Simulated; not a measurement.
# BiAu2: a trial structure relaxed

Where does BiAu2 go from the start given, fluorite type (Fm-3m, No. 225)?

Program: an electronic-structure code. Level of theory: DFT PBE, scalar-relativistic, plane waves, PAW. These are calculated values, not measurements.

### Step 1. The starting structure

It takes space group Fm-3m (No. 225, cubic). Conventional cell: a = 6.350 Å, b = 6.350 Å, c = 6.350 Å, α = 90.00°, β = 90.00°, γ = 90.00°. Bi (site symmetry m-3m) is surrounded by 8 Au at 2.75 Å. Au (site symmetry -43m) has 4 Bi at 2.75 Å as nearest neighbours.

Structure file:

```
CELL_PARAMETERS angstrom
0.00000 3.17509 3.17509
3.17509 0.00000 3.17509
3.17509 3.17509 0.00000
ATOMIC_POSITIONS crystal
Bi 0.00000 0.00000 0.00000
Au 0.25000 0.25000 0.25000
Au 0.75000 0.75000 0.75000
```

### Step 2. Probe: one point at the start

input.yaml reads:

```yaml
crystal:
  lattice:
    - [0.0, 3.1750917725, 3.1750917725]
    - [3.1750917725, 0.0, 3.1750917725]
    - [3.1750917725, 3.1750917725, 0.0]
  atoms:
    - { symbol: Bi, position: [0.0, 0.0, 0.0] }
    - { symbol: Au, position: [0.25, 0.25, 0.25] }
    - { symbol: Au, position: [0.75, 0.75, 0.75] }
basis:
  ecutwfc: 420
kpoints:
  mp_grid: { grid: [6, 6, 6] }
hamiltonian:
  xc: pbe
scf:
  occupations: { method: gaussian, width: 0.1 }
  lower_state_search: "off"
output:
  forces: true
  stress: true
  eigenvalues: true
```

Run with:

```console
> dft run input.yaml --threads 1 --pin off --max-ram 2560MiB --backend cpu --events-out ev --progress --plain --runs-dir out
```

Standard output (excerpt; [...] marks lines left out):

```text
[...]
SCF converged after 6 iterations
Free energy (F): -38694.058393 eV
[...]
E sigma→0 (E₀):  -38694.053548 eV
Entropy (-TS):   -0.009691 eV (-3.230 meV/atom)
Fermi energy:    17.073303 eV
[...]
--- Forces (eV/Å), atoms counted from 1 ---
  atom   1  Bi    -0.00000000     0.00000000    -0.00000000
  atom   2  Au     0.00000000     0.00000000     0.00000000
  atom   3  Au    -0.00000000     0.00000000    -0.00000000
[...]
--- Stress (GPa, compression-positive) ---
       22.385312       0.000000       0.000000
       -0.000000      22.385312       0.000000
       -0.000000       0.000000      22.385312
  P = ⅓ Tr σ = 22.3853 GPa (223.853 kbar)
--- Band table (eV; the first three rows and the last of 16) ---
[...]
```

Run time: 1 s. Hardware: 1 thread of Intel Xeon 6975P-C (Granite Rapids), shared host; peak memory 0.38 GiB.

The probe gives pressure 22.4 GPa, largest force 0.00 eV/Å, gap on this mesh none (metal). With stress or forces this large, a rough relaxation on a coarse mesh goes ahead of the careful one.

### Step 3. Rough relaxation on the coarse mesh

Edit input.yaml of step 2 so:

```diff
@@ -22 +22,6 @@
   eigenvalues: true
+relax:
+  adjacent_minimum: "off"
+  f_tol: 0.04
+  max_steps: 70
+  cell: { stress_tol: 0.4 }
```

Run with:

```console
> dft run input.yaml --threads 1 --pin off --max-ram 2560MiB --backend cpu --events-out ev --progress --plain --runs-dir out
```

Standard output:

```text
Warning: RAYON_NUM_THREADS=1 ignored (pool sized by the plan → 1); use --threads N
Engine: dft, x86_64-unknown-linux-gnu
Pseudopotentials: kind: paw
Pseudopotential: Bi, paw, valence charge 15, recommended cutoff 420 eV (normal), Bi.paw
Pseudopotential: Au, paw, valence charge 19, recommended cutoff 420 eV (normal), Au.paw
Functional definition: PBE
  parameter kappa = 0.804
  parameter beta = 0.06672455060314922
  exchange = pbe_x(kappa = kappa, mu = beta*pi^2/3)
  correlation = pbe_c(beta = beta)
Crystal: 3 atoms, lattice volume = 64.018 Å³
Basis set: ecut = 420 eV, 1243 PW (Γ), exchange–correlation on 64×64×64 points (8 copies of the dense FFT grid, shifted against one another)
Bands: 32, of which v1, the nominal top of the filled ones, is band 27 counted from 1 (26 counted from 0)
Symmetry: 48 space group operations
Space group: Fm-3m (ITA 225), of the structure as read, at distance tolerance 4.0e-5 Å
k-points: 16 of 216
Non-local potential: Bi, projectors of the file, l = 0: 2, l = 1: 2, l = 2: 2, l = 3: 2
Non-local potential: Au, projectors of the file, l = 0: 3, l = 1: 2, l = 2: 2, l = 3: 1
PAW form: soft (Blöchl's): semilocal exchange-correlation on the pseudo side does not see the compensation charge
PAW one-centre angular grid: Bi, 590 points (default); XC on 64 Gauss nodes
PAW one-centre angular grid: Au, 590 points (default); XC on 64 Gauss nodes
Initial density: superposition of atomic densities (neutral atoms: chi_scale 0, normalization atom), corrected by the library's trained network
Initial wavefunctions: pseudopotential atomic-orbital guess
Functional: x = pbe(κ = 0.804, μ = 0.2195149727645171), c = pbe(β = 0.06672455060314922)
SCF iter   1: F=—  HF=-38694.057091 eV  |F-HF|=—  |Δ(HF+E_count)|=         —  Δρ=2.19e-3  dr2=1.88e-3  ethr=1.77e-3  ⟨swp⟩=6.1  Hψ=1950  notcnv=0
preconditioner: auto → LDOS  [metal: Δε(μ)=0.095 eV  Ē_g=14.920 eV  σ=0.100 eV  W_gap=0.47  n_scr=14 (ndim 8)  ℏωp=28.2 eV  f_vac=0.053  D(μ)=1.94/eV (n_scr^D=14)  β→1.0]
SCF iter   2: F=—  HF=-38694.058527 eV  |F-HF|=—  |Δ(HF+E_count)|=   1.44e-3  Δρ=1.02e-3  dr2=5.83e-4  ethr=3.55e-6  ⟨swp⟩=3.0  Hψ=1191  notcnv=0
SCF iter   3: F=—  HF=-38694.058405 eV  |F-HF|=—  |Δ(HF+E_count)|=   1.22e-4  Δρ=2.51e-4  dr2=3.40e-5  ethr=1.10e-6  ⟨swp⟩=2.0  Hψ=881  notcnv=0
SCF iter   4: F=—  HF=-38694.058394 eV  |F-HF|=—  |Δ(HF+E_count)|=   1.17e-5  Δρ=5.00e-5  dr2=2.49e-6  ethr=6.42e-8  ⟨swp⟩=2.0  Hψ=806  notcnv=0
SCF iter   5: F=—  HF=-38694.058393 eV  |F-HF|=—  |Δ(HF+E_count)|=   3.01e-7  Δρ=1.72e-5  dr2=2.81e-7  ethr=4.70e-9  ⟨swp⟩=2.2  Hψ=713  notcnv=0
SCF iter   6: F=-38694.058393 eV  HF=-38694.058393 eV  |F-HF|=1.94e-9  |Δ(HF+E_count)|=   9.14e-8  Δρ=4.43e-6  dr2=6.29e-9  ethr=1.89e-10  ⟨swp⟩=8.8  Hψ=2493  notcnv=0
SCF 1 converged in 6 iterations: F = -38694.058393 eV  dr2 = 6.29e-9
relax step   1: F+E_penalty+E_count = -38694.05839328 eV  Δ(F+E_penalty+E_count) = +0.000e0 eV  max|allowed force component| = 7.710e-18 eV/Å  Δτ_max = 0.0000 Å  P = +22.385 GPa  Ω = 64.018 Å³  (6 SCF iters, dr2 threshold 1.00e-7 eV, accepted)
Crystal: 3 atoms, lattice volume = 73.844 Å³
Basis set: ecut = 420 eV, 1459 PW (Γ), exchange–correlation on 64×64×64 points (8 copies of the dense FFT grid, shifted against one another)
Initial density: handed on by an earlier stage of this run
Initial wavefunctions: those handed on with the density
iter 1 solved again at ethr=4.07e-4 eV; its pass at ethr=3.10e-3 eV (dr2=2.16e-1 eV) is discarded
SCF iter   1: F=—  HF=-38694.861362 eV  |F-HF|=—  |Δ(HF+E_count)|=         —  Δρ=1.23e-2  dr2=2.15e-1  ethr=4.07e-4  ⟨swp⟩=1.0  Hψ=2821  notcnv=0
preconditioner: auto → LDOS  [metal: Δε(μ)=0.049 eV  Ē_g=13.996 eV  σ=0.100 eV  W_gap=0.27  n_scr=14 (ndim 8)  ℏωp=26.3 eV  f_vac=0.071  D(μ)=2.21/eV (n_scr^D=14)  β→1.0]
SCF iter   2: F=—  HF=-38694.803159 eV  |F-HF|=—  |Δ(HF+E_count)|=   5.82e-2  Δρ=6.34e-3  dr2=2.15e-2  ethr=4.06e-4  ⟨swp⟩=2.0  Hψ=798  notcnv=0
SCF iter   3: F=—  HF=-38694.802377 eV  |F-HF|=—  |Δ(HF+E_count)|=   7.82e-4  Δρ=3.41e-3  dr2=1.01e-2  ethr=4.06e-5  ⟨swp⟩=2.0  Hψ=1116  notcnv=0  defer=9
SCF iter   4: F=—  HF=-38694.799794 eV  |F-HF|=—  |Δ(HF+E_count)|=   2.58e-3  Δρ=8.70e-4  dr2=9.27e-4  ethr=1.90e-5  ⟨swp⟩=2.1  Hψ=659  notcnv=0  defer=9
SCF iter   5: F=—  HF=-38694.799576 eV  |F-HF|=—  |Δ(HF+E_count)|=   2.18e-4  Δρ=1.72e-4  dr2=2.18e-5  ethr=1.75e-6  ⟨swp⟩=2.0  Hψ=690  notcnv=0  defer=9
SCF iter   6: F=—  HF=-38694.799559 eV  |F-HF|=—  |Δ(HF+E_count)|=   1.74e-5  Δρ=3.25e-5  dr2=5.97e-7  ethr=4.11e-8  ⟨swp⟩=2.0  Hψ=774  notcnv=0  defer=9
SCF iter   7: F=-38694.799559 eV  HF=-38694.799559 eV  |F-HF|=4.15e-9  |Δ(HF+E_count)|=   3.89e-7  Δρ=3.25e-6  dr2=5.38e-9  ethr=5.66e-10  ⟨swp⟩=8.8  Hψ=2353  notcnv=0
SCF 2 converged in 7 iterations: F = -38694.799559 eV  dr2 = 5.38e-9
relax step   2: F+E_penalty+E_count = -38694.79955907 eV  Δ(F+E_penalty+E_count) = -7.412e-1 eV  max|allowed force component| = 6.168e-17 eV/Å  Δτ_max = 0.0000 Å  P = +4.316 GPa  Ω = 73.844 Å³  energy of the carried Pulay correction = -3.790e-3 eV  (7 SCF iters, dr2 threshold 3.00e-7 eV, accepted)
Crystal: 3 atoms, lattice volume = 76.651 Å³
iter 1 solved again at ethr=3.00e-5 eV; its pass at ethr=3.10e-3 eV (dr2=1.59e-2 eV) is discarded
SCF iter   1: F=—  HF=-38694.851069 eV  |F-HF|=—  |Δ(HF+E_count)|=         —  Δρ=3.26e-3  dr2=1.60e-2  ethr=3.00e-5  ⟨swp⟩=1.0  Hψ=2671  notcnv=0
preconditioner: auto → LDOS  [metal: Δε(μ)=0.023 eV  Ē_g=13.759 eV  σ=0.100 eV  W_gap=0.13  n_scr=14 (ndim 8)  ℏωp=25.8 eV  f_vac=0.073  D(μ)=2.36/eV (n_scr^D=14)  β→1.0]
SCF iter   2: F=—  HF=-38694.846801 eV  |F-HF|=—  |Δ(HF+E_count)|=   4.27e-3  Δρ=1.61e-3  dr2=1.49e-3  ethr=3.00e-5  ⟨swp⟩=2.0  Hψ=706  notcnv=0
SCF iter   3: F=—  HF=-38694.846756 eV  |F-HF|=—  |Δ(HF+E_count)|=   4.42e-5  Δρ=9.14e-4  dr2=7.63e-4  ethr=2.82e-6  ⟨swp⟩=2.0  Hψ=936  notcnv=0
SCF iter   4: F=—  HF=-38694.846541 eV  |F-HF|=—  |Δ(HF+E_count)|=   2.16e-4  Δρ=1.45e-4  dr2=3.12e-5  ethr=1.44e-6  ⟨swp⟩=2.0  Hψ=678  notcnv=0
SCF iter   5: F=—  HF=-38694.846542 eV  |F-HF|=—  |Δ(HF+E_count)|=   9.62e-7  Δρ=3.53e-5  dr2=5.91e-7  ethr=5.89e-8  ⟨swp⟩=2.2  Hψ=771  notcnv=0
SCF iter   6: F=-38694.846542 eV  HF=-38694.846542 eV  |F-HF|=2.38e-8  |Δ(HF+E_count)|=   4.44e-9  Δρ=8.72e-6  dr2=3.81e-8  ethr=5.66e-10  ⟨swp⟩=6.8  Hψ=2229  notcnv=0
SCF 3 converged in 6 iterations: F = -38694.846542 eV  dr2 = 3.81e-8
relax step   3: F+E_penalty+E_count = -38694.84654183 eV  Δ(F+E_penalty+E_count) = -4.698e-2 eV  max|allowed force component| = 4.857e-17 eV/Å  Δτ_max = 0.0000 Å  P = +1.268 GPa  Ω = 76.651 Å³  energy of the carried Pulay correction = -4.776e-3 eV  (6 SCF iters, dr2 threshold 3.00e-7 eV, accepted)
Crystal: 3 atoms, lattice volume = 77.895 Å³
Basis set: ecut = 420 eV, 1471 PW (Γ), exchange–correlation on 64×64×64 points (8 copies of the dense FFT grid, shifted against one another)
iter 1 solved again at ethr=5.60e-6 eV; its pass at ethr=3.10e-3 eV (dr2=2.97e-3 eV) is discarded
SCF iter   1: F=—  HF=-38694.852228 eV  |F-HF|=—  |Δ(HF+E_count)|=         —  Δρ=1.39e-3  dr2=3.01e-3  ethr=5.60e-6  ⟨swp⟩=1.2  Hψ=2474  notcnv=0
preconditioner: auto → LDOS  [metal: Δε(μ)=0.026 eV  Ē_g=13.665 eV  σ=0.100 eV  W_gap=0.14  n_scr=14 (ndim 8)  ℏωp=25.6 eV  f_vac=0.076  D(μ)=2.36/eV (n_scr^D=14)  β→1.0]
SCF iter   2: F=—  HF=-38694.851436 eV  |F-HF|=—  |Δ(HF+E_count)|=   7.93e-4  Δρ=6.60e-4  dr2=2.52e-4  ethr=5.60e-6  ⟨swp⟩=2.0  Hψ=704  notcnv=0
SCF iter   3: F=—  HF=-38694.851420 eV  |F-HF|=—  |Δ(HF+E_count)|=   1.57e-5  Δρ=3.87e-4  dr2=1.37e-4  ethr=4.75e-7  ⟨swp⟩=2.0  Hψ=936  notcnv=0
SCF iter   4: F=—  HF=-38694.851383 eV  |F-HF|=—  |Δ(HF+E_count)|=   3.71e-5  Δρ=4.01e-5  dr2=2.11e-6  ethr=2.59e-7  ⟨swp⟩=2.0  Hψ=695  notcnv=0
SCF iter   5: F=-38694.851382 eV  HF=-38694.851382 eV  |F-HF|=1.18e-8  |Δ(HF+E_count)|=   2.99e-7  Δρ=1.36e-5  dr2=7.83e-8  ethr=5.66e-10  ⟨swp⟩=7.2  Hψ=2416  notcnv=0
SCF 4 converged in 5 iterations: F = -38694.851382 eV  dr2 = 7.83e-8
relax step   4: F+E_penalty+E_count = -38694.85138240 eV  Δ(F+E_penalty+E_count) = -4.841e-3 eV  max|allowed force component| = 2.313e-17 eV/Å  Δτ_max = 0.0000 Å  P = +0.105 GPa  Ω = 77.895 Å³  energy of the carried Pulay correction = -5.201e-3 eV  (5 SCF iters, dr2 threshold 3.00e-7 eV, accepted)
Basis set: ecut = 420 eV, 1471 PW (Γ), exchange–correlation on 72×72×72 points (8 copies of the dense FFT grid, shifted against one another)
Initial wavefunctions: pseudopotential atomic-orbital guess (no wavefunctions were taken with the density)
iter 1 solved again at ethr=2.54e-7 eV; its pass at ethr=3.10e-3 eV (dr2=1.35e-4 eV) is discarded
SCF iter   1: F=—  HF=-38694.814449 eV  |F-HF|=—  |Δ(HF+E_count)|=         —  Δρ=2.25e-3  dr2=1.52e-4  ethr=2.54e-7  ⟨swp⟩=3.7  Hψ=3252  notcnv=0
preconditioner: auto → LDOS  [insulator: Δε(μ)=0.144 eV  Ē_g=13.663 eV  σ=0.100 eV  W_gap=0.50  n_scr=14 (ndim 8)  ℏωp=25.6 eV  f_vac=0.077  D(μ)=2.41/eV (n_scr^D=14)  ε∞_Penn≈4.5  β→1.0]
SCF iter   2: F=—  HF=-38694.855759 eV  |F-HF|=—  |Δ(HF+E_count)|=   4.13e-2  Δρ=2.18e-4  dr2=5.97e-5  ethr=2.54e-7  ⟨swp⟩=2.2  Hψ=733  notcnv=0
SCF iter   3: F=—  HF=-38694.855705 eV  |F-HF|=—  |Δ(HF+E_count)|=   5.38e-5  Δρ=9.51e-5  dr2=4.96e-6  ethr=1.13e-7  ⟨swp⟩=2.0  Hψ=711  notcnv=0
SCF iter   4: F=—  HF=-38694.855789 eV  |F-HF|=—  |Δ(HF+E_count)|=   8.41e-5  Δρ=3.93e-5  dr2=1.76e-6  ethr=9.37e-9  ⟨swp⟩=2.1  Hψ=757  notcnv=0
SCF iter   5: F=—  HF=-38694.855790 eV  |F-HF|=—  |Δ(HF+E_count)|=   7.74e-7  Δρ=4.05e-6  dr2=1.13e-8  ethr=3.33e-9  ⟨swp⟩=2.0  Hψ=714  notcnv=0
SCF iter   6: F=-38694.855790 eV  HF=-38694.855790 eV  |F-HF|=1.46e-11  |Δ(HF+E_count)|=   8.93e-9  Δρ=7.37e-7  dr2=2.82e-10  ethr=3.62e-12  ⟨swp⟩=5.9  Hψ=2203  notcnv=0
SCF 5 converged in 6 iterations: F = -38694.855790 eV  dr2 = 2.82e-10
relax step   5: F+E_penalty+E_count = -38694.85578978 eV  Δ(F+E_penalty+E_count) = -4.407e-3 eV  max|allowed force component| = 2.853e-17 eV/Å  Δτ_max = 0.0000 Å  P = +0.151 GPa  Ω = 77.895 Å³  stress off target by 1.51e-1 GPa  SCF on the basis re-selected at this cell (its energy is not comparable with the rows above)  (6 SCF iters)
basis re-selected at this cell: Δ(F+E_penalty+E_count) = -4.407e-3 eV, ΔP = +0.045 GPa vs the last step (what re-selecting the basis moved, of the pressure what is left beyond the Pulay correction that the steps carried, after the strain that the cell walked since its last selection, with what the two solves' SCF thresholds leave and, on support functions, any second-order correction that the steps lacked; it is no measure of the basis error at this ecutwfc). The dense FFT grid was sized anew with the basis: this SCF ran on 36×36×36 points, the steps before it on 32×32×32, so part of this shift can come from that change (see relax.cell in the input reference). This SCF's stress stands 1.51e-1 GPa from its target on what of the cell is left free (relax.cell.stress_tol is 4.00e-1 GPa) and its largest allowed force component is 2.85e-17 eV/Å (relax.f_tol is 4.00e-2 eV/Å): within both
SCF converged after 6 iterations
Free energy (F): -38694.855790 eV
Harris-Foulkes:  -38694.855790 eV  (|F-HF|=1.46e-11)
Internal energy: -38694.843732 eV  (E = F + TS)
E sigma→0 (E₀):  -38694.849761 eV
Entropy (-TS):   -0.012058 eV (-4.019 meV/atom)
Fermi energy:    12.959039 eV
--- Per-component energies (eV) ---
  E_band       = -767.111424
  E_kinetic    = 1512.272260
  E_local      = -6345.287587  (includes V_loc(G=0)·N_el)
  E_nonlocal   = 708.830810
  E_hartree    = 2531.343826
  E_xc         = -606.386693
  E_vxc        = -693.288692  (∫ρ·V_xc dr)
  E_paw        = -30078.001604  (= ΣΔE_a)
  E_vpaw       = -1012.327774  (= ΣTr[D̂ρ^β])
  E_aug_tail   = 0.002373  (compensation charges beyond the density's cutoff)
  E_ewald      = -6417.617117
  E_smearing   = -0.012058  (= −TS)
  E_closure    = -0.000000  (closes the sum)
  Σ components = -38694.855790   (vs F -38694.855790, Δ=0.00e0)
--- Forces (eV/Å), atoms counted from 1 ---
  atom   1  Bi     0.00000000    -0.00000000     0.00000000
  atom   2  Au     0.00000000     0.00000000     0.00000000
  atom   3  Au    -0.00000000    -0.00000000    -0.00000000
  max |Σ_I F_I| component: 4.63e-18 eV/Å
--- Stress (GPa, compression-positive) ---
        0.150813       0.000000       0.000000
        0.000000       0.150813       0.000000
        0.000000       0.000000       0.150813
  P = ⅓ Tr σ = 0.1508 GPa (1.508 kbar)
--- Band table (eV; the first three rows and the last of 16) ---
  k-point 0: bands = ["-92.4198", "-92.4190", "-43.8765", "-43.8765", "-43.8765", "-43.8638", "-43.8638", "-43.8638", "-10.1737", "-10.1737", "-10.1737", "-10.1444", "-10.1444", "0.7470", "7.5117", "7.5117", "7.5117", "8.1310", "8.1310", "9.5197", "9.5197", "9.5197", "10.0866", "10.0866", "11.4124", "14.8829", "14.8829", "14.8829", "14.9811", "16.1645", "16.1645", "16.1645"]
  k-point 1: bands = ["-92.4197", "-92.4191", "-43.8757", "-43.8757", "-43.8757", "-43.8647", "-43.8647", "-43.8647", "-10.1748", "-10.1734", "-10.1734", "-10.1440", "-10.1440", "0.8943", "7.4177", "7.6007", "7.6007", "8.2320", "8.2320", "9.3767", "9.4378", "9.4378", "9.8944", "9.8944", "11.1957", "12.9818", "14.3989", "14.3989", "15.6183", "16.8483", "16.8483", "18.1265"]
  k-point 2: bands = ["-92.4196", "-92.4192", "-43.8734", "-43.8734", "-43.8734", "-43.8671", "-43.8670", "-43.8670", "-10.1771", "-10.1728", "-10.1728", "-10.1431", "-10.1431", "1.2225", "7.2996", "7.8246", "7.8246", "8.5186", "8.5186", "9.0813", "9.2156", "9.2156", "9.4408", "9.4408", "10.0735", "12.1280", "13.9291", "13.9291", "17.1984", "17.4689", "17.4689", "18.5743"]
  k-point 15: bands = ["-92.4195", "-92.4193", "-43.8786", "-43.8779", "-43.8739", "-43.8665", "-43.8625", "-43.8620", "-10.1795", "-10.1736", "-10.1706", "-10.1441", "-10.1404", "1.6306", "6.9089", "7.7920", "8.2983", "8.4115", "8.6659", "9.0629", "9.2119", "9.3317", "9.3491", "9.4088", "10.5543", "10.6390", "10.7128", "14.8733", "16.3157", "17.9429", "19.3429", "22.1526"]
--- Relaxed structure (4 steps of the walk, 4 accepted, 1 SCFs on fresh bases) ---
  F+E_penalty+E_count = -38694.85578978 eV   max|allowed force component| = 2.853e-17 eV/Å   (the final SCF, on the basis selected at the relaxed cell)
  cell:  # Å, volume = 77.8953 Å³
    - [-5.639740526991534e-34, 3.3896935173299614, 3.3896935173299614]
    - [3.3896935173299614, -1.2964338532178423e-33, 3.3896935173299614]
    - [3.3896935173299614, 3.3896935173299614, -6.878752244409048e-34]
  atoms:
    - { symbol: Bi, position: [5.533281745928828e-35, -1.6264175713530068e-34, 1.6032497924239363e-34] }
    - { symbol: Au, position: [0.25, 0.25, 0.25] }
    - { symbol: Au, position: [0.75, 0.75, 0.75] }
```

Wall time 5.5 s (1 thread of Intel Xeon 6975P-C (Granite Rapids), shared host); peak memory 0.42 GiB.

Step by step:

| step | energy from step 1 (eV/cell) | largest force component (eV/Å) | pressure (GPa) | volume (Å³) |
| --- | --- | --- | --- | --- |
| 1 | 0.0000 | 0.0000 | 22.39 | 64.02 |
| 2 | -0.7412 | 0.0000 | 4.32 | 73.84 |
| 3 | -0.7881 | 0.0000 | 1.27 | 76.65 |
| 4 | -0.7930 | 0.0000 | 0.11 | 77.90 |
| 5 | -0.7974 | 0.0000 | 0.15 | 77.90 |

Step 1 is the start. Step 5 repeats the geometry before it on a plane-wave basis chosen anew for that cell, so its energy need not be comparable with the rows above.

Lengths and angles in the start's conventional setting:

|  | before | after | change |
| --- | --- | --- | --- |
| a (Å) | 6.350 | 6.779 | +6.8 % |
| b (Å) | 6.350 | 6.779 | +6.8 % |
| c (Å) | 6.350 | 6.779 | +6.8 % |
| volume (Å³/atom) | 21.34 | 25.97 | +21.7 % |
| shortest distance (Å) | 2.750 | 2.936 | +6.8 % |
| space group (0.01 Å) | Fm-3m | Fm-3m | same |

The run keeps the 48 symmetry operations of the start, so it could not have lowered the symmetry.

### Step 4. The relaxation

input.yaml reads:

```yaml
crystal:
  lattice:
    - [0.0, 3.3896935173, 3.3896935173]
    - [3.3896935173, 0.0, 3.3896935173]
    - [3.3896935173, 3.3896935173, 0.0]
  atoms:
    - { symbol: Bi, position: [0.0, 0.0, 0.0] }
    - { symbol: Au, position: [0.25, 0.25, 0.25] }
    - { symbol: Au, position: [0.75, 0.75, 0.75] }
basis:
  ecutwfc: 420
kpoints:
  mp_grid: { grid: [12, 12, 12] }
hamiltonian:
  xc: pbe
scf:
  occupations: { method: gaussian, width: 0.1 }
output:
  forces: true
  stress: true
  eigenvalues: true
relax:
  adjacent_minimum: "off"
  f_tol: 0.01
  max_steps: 80
  cell: { stress_tol: 0.05 }
```

Run with:

```console
> dft run input.yaml --threads 1 --pin off --max-ram 2560MiB --backend cpu --events-out ev --progress --plain --runs-dir out
```

Standard output (excerpt; [...] marks lines left out):

```text
Warning: RAYON_NUM_THREADS=1 ignored (pool sized by the plan → 1); use --threads N
[...]
[... 4 set-up lines as earlier in the session ...]
[...]
Crystal: 3 atoms, lattice volume = 77.895 Å³
[...]
  cell:  # Å, volume = 77.9992 Å³
    - [-6.369215041119487e-35, 3.3911994086609853, 3.3911994086609853]
    - [3.3911994086609853, -3.8215290246716924e-35, 3.3911994086609853]
    - [3.3911994086609853, 3.3911994086609853, -1.0509204817847151e-34]
  atoms:
    - { symbol: Bi, position: [6.80623061477121e-36, -6.411666521161284e-36, -5.6225383339414334e-36] }
    - { symbol: Au, position: [0.25, 0.25, 0.25] }
    - { symbol: Au, position: [0.7500000000000001, 0.7500000000000001, 0.7500000000000001] }
```

Run time: 14 s. Hardware: 1 thread of Intel Xeon 6975P-C (Granite Rapids), shared host; peak memory 0.5 GiB.

Relaxation path:

| step | energy from step 1 (eV/cell) | largest force component (eV/Å) | pressure (GPa) | volume (Å³) |
| --- | --- | --- | --- | --- |
| 1 | 0.0000 | 0.0000 | 0.05 | 77.90 |
| 2 | 0.0000 | 0.0000 | -0.04 | 78.00 |
| 3 | 0.0000 | 0.0000 | -0.04 | 78.00 |

Step 1 is the start. Step 3 repeats the geometry before it on a plane-wave basis chosen anew for that cell, so its energy need not be comparable with the rows above.

Lengths and angles in the start's conventional setting:

|  | before | after | change |
| --- | --- | --- | --- |
| a (Å) | 6.779 | 6.782 | 0.0 % |
| b (Å) | 6.779 | 6.782 | 0.0 % |
| c (Å) | 6.779 | 6.782 | 0.0 % |
| volume (Å³/atom) | 25.97 | 26.00 | +0.1 % |
| shortest distance (Å) | 2.936 | 2.937 | 0.0 % |
| space group (0.01 Å) | Fm-3m | Fm-3m | same |

The run keeps the 48 symmetry operations of the start, so it could not have lowered the symmetry.

[end of part 1 of 2]
